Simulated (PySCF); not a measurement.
# doublet [CH9GaSi2]+ at 6 levels

We compute a comparison of 6 runs (U-r2SCAN/6-31G*, U-revPBE/6-31G*, UB3LYP/6-31G*, UCAM-B3LYP/6-31G*, UPBE/6-31G*, UTPSS/6-31G*) of doublet [CH9GaSi2]+. Input form: a Python script.

Program for the calculation: PySCF 2.14.0.

### Step 1. The molecule

[CH9GaSi2]+: 13 atoms, total charge +1, spin state doublet. SMILES of the parent species: `[CH3][Ga]([SiH3])[SiH3]`. The coordinates come from a PBE0-D4/def2-TZVP relaxation. That shape belongs to the parent species and isn't relaxed for this state.

Bond lengths: C1–Ga2 1.976 Å, Ga2–Si3 2.423 Å, Ga2–Si4 2.424 Å, C1–H5 1.091 Å, C1–H6 1.091 Å, C1–H7 1.096 Å, Si3–H8 1.489 Å, Si3–H9 1.492 Å, Si3–H10 1.493 Å, Si4–H11 1.492 Å, Si4–H12 1.489 Å, Si4–H13 1.493 Å. Some angles: C1–Ga2–Si3 118.7°, C1–Ga2–Si4 118.7°, Si3–Ga2–Si4 122.5°, Ga2–C1–H5 112.1°, Ga2–C1–H6 112.0°, Ga2–C1–H7 108.1°, Ga2–Si3–H8 113.5°, Ga2–Si3–H9 111.0°, Ga2–Si3–H10 109.9°, Ga2–Si4–H11 110.7°.

### Step 2. The energy at U-r2SCAN/6-31G(d) (spherical functions) (run 1)

File run.py:

```python
from pyscf import gto, dft

system = gto.M(
    atom='''
C     -0.073699     3.318548    -2.186791
Ga    -0.066329     0.217885    -0.106958
Si     1.727777     0.394575     4.102973
Si    -1.705100    -3.652274    -1.926576
H     -1.595307     3.315524    -3.577629
H     -0.203335     5.022892    -1.033680
H      1.717383     3.402074    -3.221605
H      1.488915    -2.020495     5.526693
H      0.505691     2.419416     5.637998
H      4.473738     1.021964     3.951795
H     -4.381330    -3.310233    -2.747095
H     -1.625164    -5.846435    -0.167052
H     -0.224688    -4.349583    -4.223727
''',
    verbose=3,
    spin=1,
    max_memory=1860,
    unit='bohr',
    charge=1,
    basis='6-31g*',
)

myscf = dft.UKS(system)
myscf.xc = 'r2scan'
myscf.conv_tol = 1e-10
myscf.grids.level = 5
myscf.kernel()
if not myscf.converged:
    myscf = myscf.newton().run(myscf.mo_coeff, myscf.mo_occ)

e_final = myscf.e_tot
print(f'total energy: {e_final:.8f} hartree')
```

Run with:

```sh
$ OMP_NUM_THREADS=1 python run.py
```

The log of the run:

```text
WARN: HOMO -0.264276462933859 >= LUMO -0.26427646293386

converged SCF energy = -2546.60864986213  <S^2> = 0.75794115  2S+1 = 2.0079254
total energy: -2546.60864986 hartree
```

Run time: 2.9 min. Hardware: 1 thread of Arm Neoverse V2, shared host; peak memory 0.57 GiB.

### Step 3. A single-point energy at U-revPBE/6-31G(d) (spherical functions) (run 2)

File input.py:

```python
from pyscf import gto, dft

mol = gto.Mole()
mol.atom = '''
C     -0.073699     3.318548    -2.186791
Ga    -0.066329     0.217885    -0.106958
Si     1.727777     0.394575     4.102973
Si    -1.705100    -3.652274    -1.926576
H     -1.595307     3.315524    -3.577629
H     -0.203335     5.022892    -1.033680
H      1.717383     3.402074    -3.221605
H      1.488915    -2.020495     5.526693
H      0.505691     2.419416     5.637998
H      4.473738     1.021964     3.951795
H     -4.381330    -3.310233    -2.747095
H     -1.625164    -5.846435    -0.167052
H     -0.224688    -4.349583    -4.223727
'''
mol.spin = 1
mol.verbose = 3
mol.basis = '6-31g*'
mol.unit = 'bohr'
mol.max_memory = 1860
mol.charge = 1
mol.build()

myscf = dft.UKS(mol)
myscf.xc = 'revpbe'
myscf.grids.level = 5
myscf.conv_tol = 1e-10
myscf.kernel()
if not myscf.converged:
    myscf = myscf.newton().run(myscf.mo_coeff, myscf.mo_occ)

e_final = myscf.e_tot
print(f'total energy: {e_final:.8f} hartree')
```

Run with:

```sh
$ OMP_NUM_THREADS=1 python input.py
```

The log of the run:

```text
WARN: HOMO -0.255337778970832 >= LUMO -0.255337778970831

converged SCF energy = -2546.44313265647  <S^2> = 0.75358379  2S+1 = 2.0035806
total energy: -2546.44313266 hartree
```

Wall time 79 s (1 thread of Arm Neoverse V2, shared host); peak memory 0.57 GiB.

Runs 3 to 5 aren't shown in full; the table further down has their settings and results.

### Step 4. The energy at UTPSS/6-31G(d) (spherical functions) (run 6)

File calc.py:

```python
from pyscf import gto, dft

mol = gto.M(
    atom='''
C   -0.039000   1.756100  -1.157200
Ga  -0.035100   0.115300  -0.056600
Si   0.914300   0.208800   2.171200
Si  -0.902300  -1.932700  -1.019500
H   -0.844200   1.754500  -1.893200
H   -0.107600   2.658000  -0.547000
H    0.908800   1.800300  -1.704800
H    0.787900  -1.069200   2.924600
H    0.267600   1.280300   2.983500
H    2.367400   0.540800   2.091200
H   -2.318500  -1.751700  -1.453700
H   -0.860000  -3.093800  -0.088400
H   -0.118900  -2.301700  -2.235100
''',
    spin=1,
    max_memory=1860,
    verbose=4,
    charge=1,
    basis='6-31g*',
)

calc0 = dft.UKS(mol)
calc0.xc = 'tpss'
calc0.conv_tol = 1e-10
calc0.grids.level = 5
calc0.kernel()
if not calc0.converged:
    calc0 = calc0.newton().run(calc0.mo_coeff, calc0.mo_occ)

e_tot = calc0.e_tot
print('Final energy', e_tot)
```

Run with:

```sh
$ OMP_NUM_THREADS=1 python calc.py
```

The log of the run:

```text
PySCF version 2.14.0

[... 63 lines left out ...]
WARN: HOMO -0.259152866261599 >= LUMO -0.2591528662616
[... 58 lines left out ...]
converged SCF energy = -2546.77437117055  <S^2> = 0.75486956  2S+1 = 2.0048636
Final energy -2546.774371170555
```

Wall time 2.9 min (1 thread of Arm Neoverse V2, shared host); peak memory 0.57 GiB.

### Step 5. Overview of the runs

| run | level | energy (Eh) | HOMO energy (eV) | LUMO energy (eV) | ⟨S²⟩ | wall time |
| --- | --- | --- | --- | --- | --- | --- |
| 1 | U-r2SCAN/6-31G* (spherical functions) | -2546.608650 | -11.71 | -11.12 | 0.758 | 2.9 min |
| 2 | U-revPBE/6-31G* (spherical functions) | -2546.443133 | -11.38 | -11.09 | 0.754 | 79 s |
| 3 | UB3LYP/6-31G* (spherical functions) | -2546.806419 | -12.25 | -10.71 | 0.756 | 86 s |
| 4 | UCAM-B3LYP/6-31G* (spherical functions) | -2546.796301 | -13.66 | -9.57 | 0.761 | 1.9 min |
| 5 | UPBE/6-31G* (spherical functions) | -2546.046705 | -11.42 | -11.14 | 0.753 | 79 s |
| 6 | UTPSS/6-31G* (spherical functions) | -2546.774371 | -11.54 | -11.18 | 0.755 | 2.9 min |

### Step 6. Results

| quantity | value |
| --- | --- |
| run 6: total energy | -2546.77437 Eh |
| run 6: HOMO energy (highest over α and β) | -11.54 eV |
| run 6: LUMO energy (lowest over α and β) | -11.18 eV |
| run 6: ⟨S²⟩ | 0.755 |

In words: Totals of different functionals can't be ranked against each other. All runs together took 12 min, the longest 2.9 min.
